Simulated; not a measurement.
# C7H7NO2: geometry at several levels, part 3 of 3

Wanted for C7H7NO2: geometry at several levels.

Gaussian bases. Earlier steps stand in the parts before.

### Step 5. Relaxation, LDA/def2-SVP

input.yaml

```yaml
crystal:
  periodic: [false, false, false]
  atoms:
    - { symbol: C, position_ang: [-3.23980339, -0.49484589, 0.12936435] }
    - { symbol: C, position_ang: [-1.87203207, 0.13897338, 0.119729] }
    - { symbol: C, position_ang: [-1.7086166, 1.52729285, 0.31763358] }
    - { symbol: C, position_ang: [-0.43589445, 2.11940651, 0.34003978] }
    - { symbol: C, position_ang: [0.71214993, 1.33734568, 0.16205157] }
    - { symbol: C, position_ang: [0.54276313, -0.03796409, -0.0373646] }
    - { symbol: "N", position_ang: [1.74748296, -0.88575042, -0.23509852] }
    - { symbol: O, position_ang: [2.84349775, -0.3270788, -0.20403248] }
    - { symbol: O, position_ang: [1.57062731, -2.09024429, -0.41616088] }
    - { symbol: C, position_ang: [-0.71782144, -0.64492397, -0.06254834] }
    - { symbol: H, position_ang: [-3.52397111, -0.80419392, 1.15823288] }
    - { symbol: H, position_ang: [-4.01803493, 0.2078303, -0.22745196] }
    - { symbol: H, position_ang: [-3.27300518, -1.40265273, -0.50388488] }
    - { symbol: H, position_ang: [-2.60140661, 2.15767732, 0.45468566] }
    - { symbol: H, position_ang: [-0.33857156, 3.20452383, 0.49422497] }
    - { symbol: H, position_ang: [1.72618927, 1.75766312, 0.16866134] }
    - { symbol: H, position_ang: [-0.77500299, -1.72964887, -0.22844144] }
basis:
  gaussian: { orbitals: def2-SVP }
hamiltonian:
  xc: lda
relax:
  f_tol: 0.004
  max_steps: 150
```

The run is started by

```console
> dft run input.yaml --threads 4 --pin off --max-ram 10240MiB --backend cpu --events-out ev --progress --plain --runs-dir out
```

The program printed (excerpt; [...] marks lines left out):

```text
Warning: RAYON_NUM_THREADS=4 ignored (pool sized by the plan → 4); use --threads N
[...]
Functional definition: SPW92
[...]
1970 factors; their error is unknown
[...]
mean field -12837.07521433 eV, -471.7538128444 hartree, gradient 1.5e-5 eV, S^2 0.000000; 0 other end points of the search recorded, 0 dependent functions left out
[...]
reference -12837.07524599 eV, -471.7538140078 hartree; 36, 36 occupied and 139, 139 virtual orbitals, 1970 factors
[...]
Atom 12 at    -3.253481    -1.397099    -0.506174 Å, force     0.000013    -0.001213     0.000393 eV/Å
Atom 13 at    -2.597955     2.143110     0.449776 Å, force    -0.000047    -0.000105    -0.000501 eV/Å
Atom 14 at    -0.341677     3.193730     0.491919 Å, force    -0.000234     0.000085     0.000446 eV/Å
Atom 15 at     1.727535     1.736293     0.167081 Å, force    -0.000618    -0.000742    -0.000631 eV/Å
Atom 16 at    -0.759991    -1.730919    -0.230893 Å, force     0.000259     0.000852    -0.000310 eV/Å
Dipole moment:    -0.822861     0.437939     0.128891 e Å
```

It took 28 s on 4 threads of Intel Xeon at 2.50GHz (Skylake/Cascade Lake), shared host; peak memory 0.27 GiB.

Step by step:

```csv
step,energy from step 1 (eV),largest force component (eV/Å)
1,0.0000,1.0191
2,-0.0426,0.2397
3,-0.0462,0.0607
4,-0.0464,0.0093
5,-0.0464,0.0016
```

Step 1 is the start.

Before: Bond lengths (14 of 17 bonds, heavy atoms first): C1–C2 1.508 Å, C2–C3 1.412 Å, C3–C4 1.404 Å, C4–C5 1.400 Å, C5–C6 1.400 Å, C6–N7 1.486 Å, N7–O8 1.231 Å, N7–O9 1.231 Å, C2–C10 1.407 Å, C6–C10 1.399 Å, C1–H11 1.111 Å, C1–H12 1.108 Å, C1–H13 1.107 Å, C3–H14 1.101 Å. Angles (14 of 27 angles, heavy atoms first): C1–C2–C3 121.2°, C1–C2–C10 120.7°, C3–C2–C10 118.1°, C2–C3–C4 121.5°, C3–C4–C5 120.4°, C4–C5–C6 117.9°, C5–C6–N7 118.8°, C5–C6–C10 122.5°, N7–C6–C10 118.7°, C6–N7–O8 117.4°, C6–N7–O9 117.5°, O8–N7–O9 125.2°, C2–C10–C6 119.7°, C2–C1–H11 110.8°.

After: Bond lengths (14 of 17 bonds, heavy atoms first): C1–C2 1.490 Å, C2–C3 1.402 Å, C3–C4 1.394 Å, C4–C5 1.391 Å, C5–C6 1.389 Å, C6–N7 1.464 Å, N7–O8 1.218 Å, N7–O9 1.219 Å, C2–C10 1.397 Å, C6–C10 1.388 Å, C1–H11 1.113 Å, C1–H12 1.110 Å, C1–H13 1.110 Å, C3–H14 1.105 Å. Angles (14 of 27 angles, heavy atoms first): C1–C2–C3 121.1°, C1–C2–C10 120.9°, C3–C2–C10 118.0°, C2–C3–C4 121.7°, C3–C4–C5 120.2°, C4–C5–C6 117.7°, C5–C6–N7 118.7°, C5–C6–C10 122.9°, N7–C6–C10 118.5°, C6–N7–O8 117.3°, C6–N7–O9 117.3°, O8–N7–O9 125.4°, C2–C10–C6 119.5°, C2–C1–H11 110.9°.

### Step 6. Relaxation, PBE-D4/def2-SVP

input.yaml: that of step 5 with these lines changed.

```diff
@@ -23,3 +23,4 @@
 hamiltonian:
-  xc: lda
+  xc: pbe
+  dispersion: d4
 relax:
```

The run is started by

```console
> dft run input.yaml --threads 4 --pin off --max-ram 10240MiB --backend cpu --events-out ev --progress --plain --runs-dir out
```

The program printed (excerpt; [...] marks lines left out):

```text
Warning: RAYON_NUM_THREADS=4 ignored (pool sized by the plan → 4); use --threads N
[...]
Functional definition: PBE
[...]
1970 factors; their error is unknown
[...]
mean field -12930.34534397 eV, -475.1814268880 hartree, gradient 5.5e-6 eV, S^2 0.000000; 0 other end points of the search recorded, 0 dependent functions left out
[...]
reference -12930.34537795 eV, -475.1814281367 hartree; 36, 36 occupied and 139, 139 virtual orbitals, 1970 factors
[...]
Atom 12 at    -3.272918    -1.402730    -0.503824 Å, force     0.000050     0.000396     0.000063 eV/Å
Atom 13 at    -2.601649     2.157230     0.454729 Å, force    -0.000322    -0.000196    -0.000138 eV/Å
Atom 14 at    -0.339131     3.204641     0.494186 Å, force    -0.000475    -0.000109     0.000157 eV/Å
Atom 15 at     1.725984     1.758555     0.169199 Å, force    -0.001019     0.002166     0.000066 eV/Å
Atom 16 at    -0.774217    -1.729607    -0.228599 Å, force     0.000946    -0.000056    -0.000054 eV/Å
Dipole moment:    -0.817391     0.443897     0.127450 e Å
```

Wall time 23 s (4 threads of Intel Xeon at 2.50GHz (Skylake/Cascade Lake), shared host); peak memory 0.27 GiB.

Step by step:

```csv
step,E - E(step 1) (eV),largest force component (eV/Å)
1,0.0000,0.0071
2,0.0000,0.0032
```

Step 1 is the start.

Before: Bond lengths (14 of 17 bonds, heavy atoms first): C1–C2 1.508 Å, C2–C3 1.412 Å, C3–C4 1.404 Å, C4–C5 1.400 Å, C5–C6 1.400 Å, C6–N7 1.486 Å, N7–O8 1.231 Å, N7–O9 1.231 Å, C2–C10 1.407 Å, C6–C10 1.399 Å, C1–H11 1.111 Å, C1–H12 1.108 Å, C1–H13 1.107 Å, C3–H14 1.101 Å. Angles (14 of 27 angles, heavy atoms first): C1–C2–C3 121.2°, C1–C2–C10 120.7°, C3–C2–C10 118.1°, C2–C3–C4 121.5°, C3–C4–C5 120.4°, C4–C5–C6 117.9°, C5–C6–N7 118.8°, C5–C6–C10 122.5°, N7–C6–C10 118.7°, C6–N7–O8 117.4°, C6–N7–O9 117.5°, O8–N7–O9 125.2°, C2–C10–C6 119.7°, C2–C1–H11 110.8°.

After: Bond lengths (14 of 17 bonds, heavy atoms first): C1–C2 1.508 Å, C2–C3 1.412 Å, C3–C4 1.404 Å, C4–C5 1.400 Å, C5–C6 1.400 Å, C6–N7 1.486 Å, N7–O8 1.231 Å, N7–O9 1.231 Å, C2–C10 1.407 Å, C6–C10 1.399 Å, C1–H11 1.111 Å, C1–H12 1.108 Å, C1–H13 1.107 Å, C3–H14 1.101 Å. Angles (14 of 27 angles, heavy atoms first): C1–C2–C3 121.1°, C1–C2–C10 120.7°, C3–C2–C10 118.1°, C2–C3–C4 121.5°, C3–C4–C5 120.4°, C4–C5–C6 117.9°, C5–C6–N7 118.8°, C5–C6–C10 122.5°, N7–C6–C10 118.7°, C6–N7–O8 117.4°, C6–N7–O9 117.5°, O8–N7–O9 125.2°, C2–C10–C6 119.7°, C2–C1–H11 110.8°.

### Step 7. Geometries side by side

| level | C1–C2 (Å) | C2–C3 (Å) | C2–C10 (Å) | rotational constants (MHz) | dipole (D) | CPU time |
| --- | --- | --- | --- | --- | --- | --- |
| HF/STO-3G | 1.5267 | 1.3943 | 1.3906 | 2621.9, 963.18, 707.49 | 4.20 | 78 s |
| HF/6-31G* | 1.5111 | 1.3935 | 1.3850 | 2719.1, 998.33, 733.5 | 5.33 | 30 min |
| LDA/def2-SVP | 1.4898 | 1.4023 | 1.3966 | 2670, 994.06, 727.73 | 4.52 | 87 s |
| PBE-D4/def2-SVP | 1.5075 | 1.4118 | 1.4071 | 2628.1, 972.27, 712.94 | 4.51 | 70 s |

Constants are for the commonest isotopes at the equilibrium geometry; times are CPU times of the relaxations.

### Step 8. What came out

The summary covers parts 1 to 3.

| quantity | value |
| --- | --- |
| C1–C2 at PBE-D4/def2-SVP | 1.508 Å |
| C2–C3 at PBE-D4/def2-SVP | 1.412 Å |
| C2–C10 at PBE-D4/def2-SVP | 1.407 Å |

In words: The C1–C2 distance spreads over 0.037 Å, from LDA/def2-SVP (shortest) to HF/STO-3G.
